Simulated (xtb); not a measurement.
# SiCNF2 (SMILES N#C[Si](F)F) at GFN1-xTB

What is the vertical ionisation energy of SiCNF2 at GFN1-xTB? 

Program for the calculation: xtb 6.7.1.

15 further runs of the same task are left out: 15 set aside as unsound or not needed.

**1. The structure to begin with**

The species is SiCNF2 (5 atoms), meant as a doublet with charge 0. SMILES: `N#C[Si](F)F`. The shape is that of a PBE0-D4/def2-TZVP optimisation.

Bond lengths: N1–C2 1.152 Å, C2–Si3 1.842 Å, Si3–F4 1.580 Å, Si3–F5 1.580 Å. Angles: N1–C2–Si3 172.4°, C2–Si3–F4 107.6°, C2–Si3–F5 107.6°, F4–Si3–F5 108.8°.

**2. Energy and gradient at GFN1-xTB**

xtb.inp reads:

```
$chrg 0
$spin 1
$end
```

struc.tmol reads:

```
$coord
      2.694938426329     -2.085879696362      2.578153351827  n
      1.404066510597     -1.070340876988      1.148008620710  c
     -0.364339196828      0.404590363282     -1.461703157398  si
     -3.128630571930     -0.722631270057     -1.431467539404  f
     -0.511926807161      3.335177637352     -0.911414909907  f
$end
```

Launch:

```bash
$ xtb --grad -I xtb.inp --gfn 1 -P 1 -- struc.tmol | tee run.log
```

The program printed:

```text
* xtb version 6.7.1
[...]
          :  # basis functions                  26          :
[...]
          :  # electrons                        27          :
[...]
          :  Hamiltonian                  GFN1-xTB          :
[...]
          :  net charge                          0          :
          :  unpaired electrons                  1          :
[...]
   *** convergence criteria satisfied after 10 iterations ***
[...]
         ::                     SUMMARY                     ::
         :::::::::::::::::::::::::::::::::::::::::::::::::::::
         :: total energy             -17.480956619552 Eh    ::
         :: gradient norm              0.025730558255 Eh/a0 ::
         :: HOMO-LUMO gap              2.410059741469 eV    ::
         ::.................................................::
         :: SCC energy               -17.617484804320 Eh    ::
         :: -> electrostatic           0.029566362894 Eh    ::
         :: repulsion energy           0.137905723425 Eh    ::
         :: dispersion energy         -0.001377538657 Eh    ::
         :: halogen bond corr.         0.000000000000 Eh    ::
         :: add. restraining           0.000000000000 Eh    ::
         :: total charge               0.000000000000 e     ::
         :::::::::::::::::::::::::::::::::::::::::::::::::::::
[...]
        14        1.0000           -0.3646234              -9.9219 (HOMO)
        15                         -0.2760554              -7.5118 (LUMO)
[...]
     #   Z sym  total        # sym  WBO       # sym  WBO       # sym  WBO
 ---------------------------------------------------------------------------
     1   7 n    3.019 --     2 c    2.818     3 si   0.171
     2   6 c    3.883 --     1 n    2.818     3 si   1.020
     3  14 si   3.775 --     4 f    1.292     5 f    1.292     2 c    1.020
                             1 n    0.171
     4   9 f    1.353 --     3 si   1.292
     5   9 f    1.353 --     3 si   1.292
 ---------------------------------------------------------------------------
[...]
          | TOTAL ENERGY              -17.480956619552 Eh   |
          | GRADIENT NORM               0.025730558255 Eh/α |
          | HOMO-LUMO GAP               2.410059741469 eV   |
           -------------------------------------------------
[...]
```

Standard error:

```text
normal termination of xtb
```

It took 0.021 s on 1 thread of Intel Xeon 6975P-C (Granite Rapids), shared host.

**3. The singlet cation**

coord reads:

```
$coord angs
     1.4261000    -1.1038000     1.3643000  N
     0.7430000    -0.5664000     0.6075000  C
    -0.1928000     0.2141000    -0.7735000  Si
    -1.6556000    -0.3824000    -0.7575000  F
    -0.2709000     1.7649000    -0.4823000  F
$end
```

Launch:

```bash
$ xtb coord --gfn 1 --grad --chrg 1 > run.log 2> xtb.err
```

The program printed:

```text
* xtb version 6.7.1
[...]
          :  # basis functions                  26          :
[...]
          :  # electrons                        26          :
[...]
          :  Hamiltonian                  GFN1-xTB          :
[...]
          :  net charge                          1          :
          :  unpaired electrons                  0          :
[...]
   *** convergence criteria satisfied after 11 iterations ***
[...]
         ::                     SUMMARY                     ::
         :::::::::::::::::::::::::::::::::::::::::::::::::::::
         :: total energy             -16.982929680556 Eh    ::
         :: gradient norm              0.062718814247 Eh/a0 ::
         :: HOMO-LUMO gap              2.903382739152 eV    ::
         ::.................................................::
         :: SCC energy               -17.119457865328 Eh    ::
         :: -> electrostatic           0.127599416454 Eh    ::
         :: repulsion energy           0.137905723429 Eh    ::
         :: dispersion energy         -0.001377538657 Eh    ::
         :: halogen bond corr.         0.000000000000 Eh    ::
         :: add. restraining           0.000000000000 Eh    ::
         :: total charge               1.000000000000 e     ::
         :::::::::::::::::::::::::::::::::::::::::::::::::::::
[...]
        13        2.0000           -0.7402747             -20.1439 (HOMO)
        14                         -0.6335773             -17.2405 (LUMO)
[...]
     #   Z sym  total        # sym  WBO       # sym  WBO       # sym  WBO
 ---------------------------------------------------------------------------
     1   7 N    3.104 --     2 C    2.836     3 Si   0.221
     2   6 C    3.943 --     1 N    2.836     3 Si   0.998
     3  14 Si   4.110 --     4 F    1.446     5 F    1.446     2 C    0.998
                             1 N    0.221
     4   9 F    1.558 --     3 Si   1.446
     5   9 F    1.558 --     3 Si   1.446
 ---------------------------------------------------------------------------
[...]
          | TOTAL ENERGY              -16.982929680556 Eh   |
          | GRADIENT NORM               0.062718814247 Eh/α |
          | HOMO-LUMO GAP               2.903382739152 eV   |
           -------------------------------------------------
[...]
```

Standard error:

```text
normal termination of xtb
```

Run time: 0.025 s. Hardware: 1 thread of Intel Xeon 6975P-C (Granite Rapids), shared host.

**4. Summary of results**

At GFN1-xTB:

| quantity | value |
| --- | --- |
| doublet SiCNF2: total energy | -17.48096 Eh |
| doublet SiCNF2: dipole moment | 2.37 D |
| doublet SiCNF2: HOMO energy (partly filled) | -9.92 eV |
| doublet SiCNF2: LUMO energy | -7.51 eV |
| doublet SiCNF2: dispersion energy | -3.62 kJ/mol |
| doublet SiCNF2: largest force on an atom | 0.974 eV/Å |
| singlet cation: total energy | -16.98293 Eh |
| singlet cation: HOMO energy | -20.14 eV |
| singlet cation: LUMO energy | -17.24 eV |
| singlet cation: HOMO–LUMO gap | 2.90 eV |
| singlet cation: dispersion energy | -3.62 kJ/mol |
| singlet cation: largest force on an atom | 2.580 eV/Å |
| vertical ionisation energy (to the singlet cation) | 13.552 eV |

What this shows: Removing an electron at fixed nuclei costs 13.55 eV (1308 kJ/mol). The largest force (doublet SiCNF2) is 0.97 eV/Å: the shape isn't a stationary point for this species at this level. Only the singlet of the ionised species was computed; a triplet could lie lower. xTB total energies overstate such differences by several eV unless an empirical shift is taken off; none is applied here. Mulliken charges (doublet SiCNF2) run from -0.26 on N1 to +0.50 on Si3. Mulliken charges (singlet cation) run from -0.07 on F4 to +0.87 on Si3.
